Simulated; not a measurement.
# SiTe2: from a guess to a relaxed structure, part 4 of 4

Where does this trial cell of SiTe2 go when cell and atoms are let free?

DFT PBE, scalar-relativistic, plane waves, PAW. Earlier steps stand in the parts before.

## Step 5: A further run, with the input changed

input.yaml

```yaml
crystal:
  lattice:
    - [7.2022722181, 0.0, 0.0]
    - [0.0, 7.2022722181, 0.0]
    - [0.0, 0.0, 4.5760820711]
  atoms:
    - { symbol: Si, position: [0.0, 0.0, 0.2602108322] }
    - { symbol: Si, position: [0.0, 0.0, 0.7397891678] }
    - { symbol: Te, position: [0.2253758172, 0.5, 0.5] }
    - { symbol: Te, position: [0.7746241828, 0.5, 0.5] }
    - { symbol: Te, position: [0.5, 0.2253758172, 0.5] }
    - { symbol: Te, position: [0.5, 0.7746241828, 0.5] }
basis:
  ecutwfc: 420
kpoints:
  mp_grid: { grid: [6, 6, 8] }
hamiltonian:
  x: pbe
scf:
  occupations: { method: gaussian, width: 0.1 }
  max_iter: 80
output:
  forces: true
  eigenvalues: true
  stress: true
```

Launch:

```console
$ dft run input.yaml --threads 1 --pin off --max-ram 2560MiB --backend cpu --events-out ev --progress --plain --runs-dir out
```

Log:

```text
Error: YAML parse error: error: line 18 column 3: unknown field `x`, expected one of xc, dispersion, noncollinear_xc, pseudopotentials, hubbard, deformation_potential_offset, integrals
  --> <input>:18:3
   |
16 |   mp_grid: { grid: [6, 6, 8] }
17 | hamiltonian:
18 |   x: pbe
   |   ^ unknown field `x`, expected one of xc, dispersion, noncollinear_xc, pseudopotentials, hubbard, deformation_potential_offset, integrals
19 | scf:
20 |   occupations: { method: gaussian, width: 0.1 }
   |
```

Run time: 0.05 s. Hardware: 1 thread of AMD EPYC (Zen 3), shared host; peak memory 0.026 GiB.

## Step 6: Reading the log

The program refused the input before any cycle. The line that matters: «line 18 column 3: unknown field `x`, expected one of xc, dispersion, noncollinear_xc, pseudopotentials, hubbard, deformation_potential_offset, ...»

In the input, hamiltonian.x is pbe. A key is misspelt, and the program accepts no key that it doesn't know.

Remedy: spell the key as the program lists it.

## Step 7: Summary of results

The summary covers parts 1 to 4. Changes of volume or cell count from the first structure of part 1.

| quantity | value |
| --- | --- |
| symmetry at the end (tolerance 0.05 Å) | space group P4/mmm (No. 123) |
| conventional cell | a = 7.202 Å, b = 7.202 Å, c = 4.576 Å, α = 90.00°, β = 90.00°, γ = 90.00° |
| volume | 39.56 Å³/atom |
| energy over the elements | +0.73 eV/atom |
| gap on the mesh | none (metal) |

In words: The symmetry goes from space group P4mm (No. 99) to space group P4/mmm (No. 123), and the volume per atom grows by 28.6 % from the first guess. The formation energy is positive, so the separate elements lie lower. No finished test with a distortion of lower symmetry is shown, so the end may be a saddle point. Spin-orbit coupling is left out for Te.
